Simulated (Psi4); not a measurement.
**PBE0/cc-pVDZ run of BSiN2H5 (SMILES N[SiH]1BN1)**

Aim: the vertical ionisation energy of BSiN2H5 at PBE0/cc-pVDZ, from 2 runs. 

The calculation is run with Psi4 1.11.

### 1 Starting point

BSiN2H5: 9 atoms, total charge 0, spin state singlet. SMILES: `N[SiH]1BN1`. The coordinates come from a PBE0-D4/def2-TZVP relaxation. This is one conformer, not always the lowest.

Bond lengths: N1–Si2 1.702 Å, Si2–B3 1.914 Å, Si2–N4 1.755 Å, B3–N4 1.389 Å, N1–H5 1.006 Å, N1–H6 1.005 Å, Si2–H7 1.482 Å, B3–H8 1.190 Å, N4–H9 1.011 Å. Some angles: N1–Si2–B3 127.2°, N1–Si2–N4 121.8°, B3–Si2–N4 44.2°, Si2–B3–N4 61.8°, Si2–N4–B3 74.0°, N1–Si2–H7 105.5°, B3–Si2–H7 127.1°, N4–Si2–H7 113.4°, Si2–N1–H5 122.6°, Si2–N1–H6 123.2°.

### 2 Energy and forces at PBE0/cc-pVDZ

File calc.py:

```python
import psi4

psi4.set_memory(2200000000)
psi4.set_num_threads(1)
psi4.core.set_output_file('run.log', False)

mol = psi4.geometry("""
0 1
N     -1.20526732     3.00107406     0.41233824
Si     0.48925009     0.33164693     1.00249971
B     -0.44200694    -3.07231673     0.20824782
N      1.22926684    -1.83605790    -1.39537377
H     -0.41819639     4.73055141     0.40232269
H     -2.95137426     2.98066502    -0.33504844
H      2.72347329     1.17333095     2.46647054
H     -1.40085398    -5.10679588     0.21618467
H      2.14294943    -2.28959217    -3.01014474
units bohr
symmetry c1
no_reorient
no_com
""")

psi4.set_options({
    'basis': 'cc-pVDZ',
    'reference': 'rks',
    'puream': True,
    'e_convergence': 1e-09,
    'd_convergence': 1e-08,
    'scf_type': 'pk',
    'dft_radial_points': 99,
    'dft_spherical_points': 590,
})

e_tot, wfn = psi4.gradient("pbe0", molecule=mol, return_wfn=True)
psi4.oeprop(wfn, "QUADRUPOLE", "MAYER_INDICES", "WIBERG_LOWDIN_INDICES", title="PBE0")
print('gradient / Eh bohr^-1')
print(e_tot.np.round(6))
print(f'energy = {wfn.energy():.10f} Eh')
```

Started as:

```
python calc.py
```

run.log:

```text
[...]
  Running in c1 symmetry.
[...]
  Nuclear repulsion =  149.962674471596983
[...]
  Multiplicity = 1
[...]
  Nalpha       = 19
  Nbeta        = 19
[...]
    Number of basis functions: 85
[...]
   @RKS iter   1:  -426.20678149190411   -8.42736e-02   1.07570e-02 DIIS/ADIIS
[...]
   @RKS iter  12:  -426.59189710736052   -1.30740e-12   2.51693e-09 DIIS
[...]
    Orbital Energies [Eh]
    ---------------------
    Doubly Occupied:
       1A    -66.270681     2A    -14.384222     3A    -14.371075
       4A     -6.779567     5A     -5.337329     6A     -3.673204
       7A     -3.671104     8A     -3.669492     9A     -0.888609
      10A     -0.864487    11A     -0.591030    12A     -0.513279
      13A     -0.498399    14A     -0.440648    15A     -0.391208
      16A     -0.351038    17A     -0.308645    18A     -0.284953
      19A     -0.235667
[...]
  @RKS Final Energy:  -426.59189710736052
   => Energetics <=
    Nuclear Repulsion Energy =            149.9626744715969835
    One-Electron Energy =                -884.2619204725149302
    Two-Electron Energy =                 338.3614056849413601
    DFT Exchange-Correlation Energy =     -30.6540567913839119
    Empirical Dispersion Energy =           0.0000000000000000
    VV10 Nonlocal Energy =                  0.0000000000000000
    Total Energy =                       -426.5918971073605235
[...]
  -Total Gradient:
     Atom            X                  Y                   Z
    ------   -----------------  -----------------  -----------------
       1        0.004058901433    -0.005604894011    -0.000985759769
       2       -0.000403496590    -0.001626002116    -0.013011358748
       3       -0.000272649203     0.001191169412     0.000992353002
       4       -0.002352229857     0.006731383339     0.007510981856
       5       -0.002677258693    -0.005763075186     0.000884870423
       6        0.005777257138    -0.000115823640     0.002601659158
       7       -0.003829550872    -0.001354623920    -0.002672177582
       8        0.002178314811     0.004224455644    -0.000456881334
       9       -0.002472018497     0.002316565516     0.005141032659
[...]
 Multipole Moments:
 ------------------------------------------------------------------------------------
     Multipole            Electronic (a.u.)      Nuclear  (a.u.)        Total (a.u.)
 ------------------------------------------------------------------------------------
 L = 1.  Multiply by 2.5417464519 to convert [e a0] to [Debye]
 Dipole X            :         -4.8438398            4.9034613            0.0596215
 Dipole Y            :          1.6752010           -1.0752542            0.5999468
 Dipole Z            :         -8.5573720            7.9347710           -0.6226009
 Magnitude           :                                                    0.8666734
 L = 2.  Multiply by 1.3450342976 to convert [e a0^2] to [Debye ang]
 Quadrupole XX       :        -70.4581996           47.9317629          -22.5264367
 Quadrupole XY       :         35.8218587          -37.3895954           -1.5677367
[...]
```

On the terminal:

```text
gradient / Eh bohr^-1
[[ 0.004059 -0.005605 -0.000986]
 [-0.000403 -0.001626 -0.013011]
 [-0.000273  0.001191  0.000992]
 [-0.002352  0.006731  0.007511]
 [-0.002677 -0.005763  0.000885]
 [ 0.005777 -0.000116  0.002602]
 [-0.00383  -0.001355 -0.002672]
 [ 0.002178  0.004224 -0.000457]
 [-0.002472  0.002317  0.005141]]
energy = -426.5918971074 Eh
```

Wall time 44 s (1 thread of Intel Xeon Platinum 8259CL at 2.50GHz (Skylake/Cascade Lake), shared host); peak memory 1.5 GiB.

### 3 The doublet cation, same level

File calc.in:

```
memory 2200 MB

molecule {
  1 2
  N     -0.637800     1.588100     0.218200
  Si     0.258900     0.175500     0.530500
  B     -0.233900    -1.625800     0.110200
  N      0.650500    -0.971600    -0.738400
  H     -0.221300     2.503300     0.212900
  H     -1.561800     1.577300    -0.177300
  H      1.441200     0.620900     1.305200
  H     -0.741300    -2.702400     0.114400
  H      1.134000    -1.211600    -1.592900
  symmetry c1
}

set globals {
  basis cc-pVDZ
  reference uks
  puream true
  e_convergence 1e-09
  d_convergence 1e-08
  scf_type pk
  dft_radial_points 99
  dft_spherical_points 590
  maxiter 100
}

e, wfn = gradient("pbe0", return_wfn=True)
oeprop(wfn, "QUADRUPOLE", "MAYER_INDICES", "MULLIKEN_CHARGES")
print_variables()
```

Started as:

```
psi4 calc.in calc.out -n 1
```

calc.out, cut to the lines that bear on the results:

```text
[...]
  Running in c1 symmetry.
[...]
  Nuclear repulsion =  149.962674332369971
[...]
  Multiplicity = 2
[...]
  Nalpha       = 19
  Nbeta        = 18
[...]
    Number of basis functions: 85
[...]
   @UKS iter   1:  -425.98933680612396    1.33171e-01   9.55021e-03 DIIS/ADIIS
[...]
   @UKS iter  18:  -426.27563005199420   -4.54747e-13   2.77142e-09 DIIS
[...]
   @S^2 Observed:                7.594982352E-01
[...]
  @UKS Final Energy:  -426.27563005199420
   => Energetics <=
    Nuclear Repulsion Energy =            149.9626743323699714
    One-Electron Energy =                -874.8780634958503697
    Two-Electron Energy =                 329.0413510786763709
    DFT Exchange-Correlation Energy =     -30.4015919671901180
    Empirical Dispersion Energy =           0.0000000000000000
    VV10 Nonlocal Energy =                  0.0000000000000000
    Total Energy =                       -426.2756300519941988
  UHF NO Occupations:
  HONO-2 :   17  A 1.9996299
  HONO-1 :   18  A 1.9961441
[...]
  -Total Gradient:
     Atom            X                  Y                   Z
    ------   -----------------  -----------------  -----------------
       1        0.003758590025     0.018513911399     0.008599729175
       2       -0.036976720986    -0.063078841303    -0.012808402205
       3       -0.019655812688     0.035481881120     0.055255172949
       4        0.042319489754     0.026230720972    -0.041193989058
       5       -0.003526391744    -0.013693971066    -0.011825555933
       6        0.011274804384    -0.002038416194     0.008985670307
       7        0.001103513780     0.004479382748    -0.004016136600
       8        0.006951946627    -0.000492977900    -0.013194762311
       9       -0.005242246195    -0.005402687804     0.010203229683
[...]
 Multipole Moments:
 ------------------------------------------------------------------------------------
[...]
```

It took 70 s on 1 thread of Intel Xeon Platinum 8259CL at 2.50GHz (Skylake/Cascade Lake), shared host; peak memory 1.5 GiB.

### 4 Outcome

Level: PBE0/cc-pVDZ.

```
                                          quantity          value
                     singlet BSiN2H5: total energy  -426.59190 Eh
                    singlet BSiN2H5: dipole moment         2.20 D
                      singlet BSiN2H5: HOMO energy       -6.41 eV
                      singlet BSiN2H5: LUMO energy        0.18 eV
                    singlet BSiN2H5: HOMO–LUMO gap        6.59 eV
         singlet BSiN2H5: largest force on an atom     0.675 eV/Å
                      doublet cation: total energy  -426.27563 Eh
doublet cation: HOMO energy (highest over α and β)      -13.59 eV
 doublet cation: LUMO energy (lowest over α and β)      -10.78 eV
                              doublet cation: ⟨S²⟩          0.759
          doublet cation: largest force on an atom     3.817 eV/Å
vertical ionisation energy (to the doublet cation)       8.606 eV
```

The vertical ionisation energy comes to 8.61 eV (830 kJ/mol). The largest force (singlet BSiN2H5) is 0.67 eV/Å: the shape isn't a stationary point for this species at this level. The negative HOMO energy of the first species, 6.41 eV, lies 2.19 eV below that difference. Mulliken charges (doublet cation) run from -0.14 on N1 to +0.47 on Si2; they depend strongly on the basis.
